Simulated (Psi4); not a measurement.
# B3LYP/6-31G(d) (spherical functions) run of CH6ClNSi (SMILES C[SiH](N)Cl)

What is the energy change on altering one bond length of CH6ClNSi at B3LYP/6-31G* (spherical functions)? 

Program for the calculation: Psi4 1.11.

1 further run of the same task is left out (set aside as unsound or not needed).

## 1. The molecule

CH6ClNSi has 10 atoms, charge 0, and is taken as a singlet. As SMILES, `C[SiH](N)Cl`. The shape is that of a PBE0-D4/def2-TZVP optimisation. This is one conformer, not always the lowest.

Bond lengths: C1–Si2 1.853 Å, Si2–N3 1.706 Å, Si2–Cl4 2.081 Å, C1–H5 1.092 Å, C1–H6 1.092 Å, C1–H7 1.093 Å, Si2–H8 1.480 Å, N3–H9 1.008 Å, N3–H10 1.008 Å. Some angles: C1–Si2–N3 110.0°, C1–Si2–Cl4 106.9°, N3–Si2–Cl4 113.8°, C1–Si2–H8 113.9°, N3–Si2–H8 107.4°, Cl4–Si2–H8 105.0°, Si2–C1–H5 110.6°, Si2–C1–H6 110.4°, Si2–C1–H7 110.6°, Si2–N3–H9 120.0°.

## 2. Energy and forces at B3LYP/6-31G(d) (spherical functions)

job.inp

```
memory 2200 mb

molecule {
  C
  Si 1 1.853322
  N 2 1.705619 1 109.95816
  Cl 2 2.081445 3 113.79106 1 119.85453
  H 1 1.091652 2 110.57459 3 179.02835
  H 1 1.092475 5 108.83053 2 -121.4514
  H 1 1.093024 5 107.77048 6 -117.51857
  H 2 1.48041 3 107.3628 1 -124.47089
  H 3 1.008118 2 119.99564 8 -172.26504
  H 3 1.007765 9 110.69773 2 146.08013
  units angstrom
  symmetry c1
  no_reorient
  no_com
}

set {
  basis                6-31G*
  reference            rks
  puream               true
  e_convergence        1e-09
  d_convergence        1e-08
  scf_type             pk
  dft_radial_points    99
  dft_spherical_points 590
}

e_tot, wfn = gradient('b3lyp', return_wfn=True)
oeprop(wfn, 'WIBERG_LOWDIN_INDICES', 'LOWDIN_CHARGES', 'MAYER_INDICES')
```

On the command line:

```sh
$ psi4 job.inp job.out -n 1
```

job.out:

```text
[...]
  Running in c1 symmetry.
[...]
  Nuclear repulsion =  222.146025130355298
[...]
  Multiplicity = 1
[...]
  Nalpha       = 25
  Nbeta        = 25
[...]
    Number of basis functions: 76
[...]
   @RKS iter   1:  -845.83530388486042   -5.61810e-02   1.22050e-02 DIIS/ADIIS
[...]
   @RKS iter  12:  -846.24367603478026    6.82121e-13   2.07299e-09 DIIS
[...]
    Orbital Energies [Eh]
    ---------------------
    Doubly Occupied:
       1A   -101.495032     2A    -66.153721     3A    -14.316000
       4A    -10.166751     5A     -9.429880     6A     -7.189852
       7A     -7.184504     8A     -7.184368     9A     -5.308602
      10A     -3.668748    11A     -3.666368    12A     -3.665259
      13A     -0.862828    14A     -0.804957    15A     -0.705818
      16A     -0.525788    17A     -0.503052    18A     -0.428916
      19A     -0.419963    20A     -0.393936    21A     -0.364999
      22A     -0.351089    23A     -0.311574    24A     -0.296048
      25A     -0.269734
[...]
  @RKS Final Energy:  -846.24367603478026
   => Energetics <=
    Nuclear Repulsion Energy =            222.1460251303552980
    One-Electron Energy =               -1608.7044158057778986
    Two-Electron Energy =                 591.8460693584835326
    DFT Exchange-Correlation Energy =     -51.5313547178412250
    Empirical Dispersion Energy =           0.0000000000000000
    VV10 Nonlocal Energy =                  0.0000000000000000
    Total Energy =                       -846.2436760347802647
[...]
 Multipole Moments:
 ------------------------------------------------------------------------------------
     Multipole            Electronic (a.u.)      Nuclear  (a.u.)        Total (a.u.)
 ------------------------------------------------------------------------------------
 L = 1.  Multiply by 2.5417464519 to convert [e a0] to [Debye]
 Dipole X            :         -4.6680532            4.9843672            0.3163141
 Dipole Y            :          3.9847911           -4.8210551           -0.8362640
 Dipole Z            :          4.5343281           -4.7618775           -0.2275493
 Magnitude           :                                                    0.9225891
[...]
  -Total Gradient:
     Atom            X                  Y                   Z
    ------   -----------------  -----------------  -----------------
       1       -0.000019936042    -0.000151675053     0.003275613302
       2       -0.006732055124    -0.003581675445    -0.001251252099
       3       -0.002900503806     0.004712510882    -0.000327399177
       4        0.007939957865    -0.005814931603    -0.003044095639
       5       -0.000025380023    -0.001682362173     0.001648315709
       6       -0.001486547230     0.000834081594     0.001312194431
       7        0.001381241420     0.000939579847     0.001681455767
       8       -0.000460650730     0.000072338246    -0.000179083670
       9        0.003152875386     0.003561236603     0.001825258137
      10       -0.000848259675     0.001114818989    -0.004941749766
[...]
```

It took 30 s on 1 thread of Intel Xeon Platinum 8259CL at 2.50GHz (Skylake/Cascade Lake), shared host; peak memory 1.3 GiB.

## 3. The distorted shape at the same level

calc.dat

```
memory 2200 mb

molecule molecule1 {
  0 1
  C
  Si 1 1.853322
  N 2 1.705619 1 109.95816
  Cl 2 2.3937 3 113.79106 1 119.85454
  H 1 1.091652 2 110.57459 3 179.02835
  H 1 1.092475 5 108.83053 2 -121.4514
  H 1 1.093024 5 107.77048 6 -117.51857
  H 2 1.48041 3 107.3628 1 -124.47089
  H 3 1.008118 2 119.99564 8 -172.26504
  H 3 1.007765 9 110.69773 2 146.08013
  units angstrom
  symmetry c1
  no_reorient
  no_com
}

set basis 6-31G*
set puream true
set e_convergence 1e-09
set d_convergence 1e-08
set scf_type pk
set dft_radial_points 99
set dft_spherical_points 590

gradient("b3lyp")
```

On the command line:

```sh
$ psi4 calc.dat calc.out -n 1
```

calc.out:

```text
[...]
  Running in c1 symmetry.
[...]
  Nuclear repulsion =  210.288829173151669
[...]
  Multiplicity = 1
[...]
  Nalpha       = 25
  Nbeta        = 25
[...]
    Number of basis functions: 76
[...]
   @RKS iter   1:  -845.83049116525899   -2.44252e-01   1.20706e-02 ADIIS/DIIS
[...]
   @RKS iter  12:  -846.22973641773444   -1.13687e-12   2.65510e-09 DIIS
[...]
    Orbital Energies [Eh]
    ---------------------
    Doubly Occupied:
       1A   -101.478687     2A    -66.174482     3A    -14.334400
       4A    -10.180028     5A     -9.409043     6A     -7.169751
       7A     -7.163875     8A     -7.163786     9A     -5.327242
      10A     -3.687646    11A     -3.684973    12A     -3.683795
      13A     -0.876664    14A     -0.760531    15A     -0.717560
      16A     -0.537153    17A     -0.517157    18A     -0.434047
      19A     -0.428528    20A     -0.398465    21A     -0.352669
      22A     -0.345445    23A     -0.291427    24A     -0.279215
      25A     -0.275153
[...]
  @RKS Final Energy:  -846.22973641773444
   => Energetics <=
    Nuclear Repulsion Energy =            210.2888291731516688
    One-Electron Energy =               -1584.9938766974005375
    Two-Electron Energy =                 579.9473958420799136
    DFT Exchange-Correlation Energy =     -51.4720847355655522
    Empirical Dispersion Energy =           0.0000000000000000
    VV10 Nonlocal Energy =                  0.0000000000000000
    Total Energy =                       -846.2297364177344434
[...]
 Multipole Moments:
 ------------------------------------------------------------------------------------
     Multipole            Electronic (a.u.)      Nuclear  (a.u.)        Total (a.u.)
 ------------------------------------------------------------------------------------
 L = 1.  Multiply by 2.5417464519 to convert [e a0] to [Debye]
 Dipole X            :         -4.8054331            5.6425211            0.8370880
 Dipole Y            :          4.0280874           -5.2644615           -1.2363740
 Dipole Z            :          4.5617303           -5.0027563           -0.4410259
 Magnitude           :                                                    1.5568690
[...]
  -Total Gradient:
     Atom            X                  Y                   Z
    ------   -----------------  -----------------  -----------------
       1        0.005139623746    -0.002830931094     0.002855119444
       2        0.025259461147    -0.022534089342    -0.013200320325
       3       -0.000779248371    -0.000543658439    -0.000066591244
       4       -0.034894420893     0.023033692924     0.013106023327
       5        0.000194691922    -0.001507632793     0.001463769124
       6       -0.002082749639     0.001051930555    -0.000445292257
       7        0.001138304762     0.000582366002     0.001691645869
       8        0.003091169874    -0.001882384420    -0.001834018009
       9        0.003672728015     0.003617838141     0.001940226040
      10       -0.000732328448     0.001013248823    -0.005510516707
[...]
```

It took 29 s on 1 thread of Intel Xeon Platinum 8259CL at 2.50GHz (Skylake/Cascade Lake), shared host; peak memory 1.3 GiB.

## 4. What came out

At B3LYP/6-31G* (spherical functions):

| quantity | value |
| --- | --- |
| first shape: total energy | -846.24368 Eh |
| first shape: dipole moment | 2.34 D |
| first shape: HOMO energy | -7.34 eV |
| first shape: LUMO energy | 1.24 eV |
| first shape: HOMO–LUMO gap | 8.58 eV |
| first shape: largest force on an atom | 0.530 eV/Å |
| distorted shape: total energy | -846.22974 Eh |
| distorted shape: dipole moment | 3.96 D |
| distorted shape: HOMO energy | -7.49 eV |
| distorted shape: LUMO energy | -0.11 eV |
| distorted shape: HOMO–LUMO gap | 7.38 eV |
| distorted shape: largest force on an atom | 2.253 eV/Å |
| energy change with the Si2–Cl4 bond stretched from 2.081 to 2.394 Å | 0.379 eV |

In words: With the Si2–Cl4 bond stretched from 2.081 to 2.394 Å the energy rises by 0.38 eV (8.7 kcal/mol). The first shape isn't relaxed at this level, so the change isn't measured from a minimum. The largest force (first shape) is 0.53 eV/Å: the shape isn't a stationary point for this species at this level.
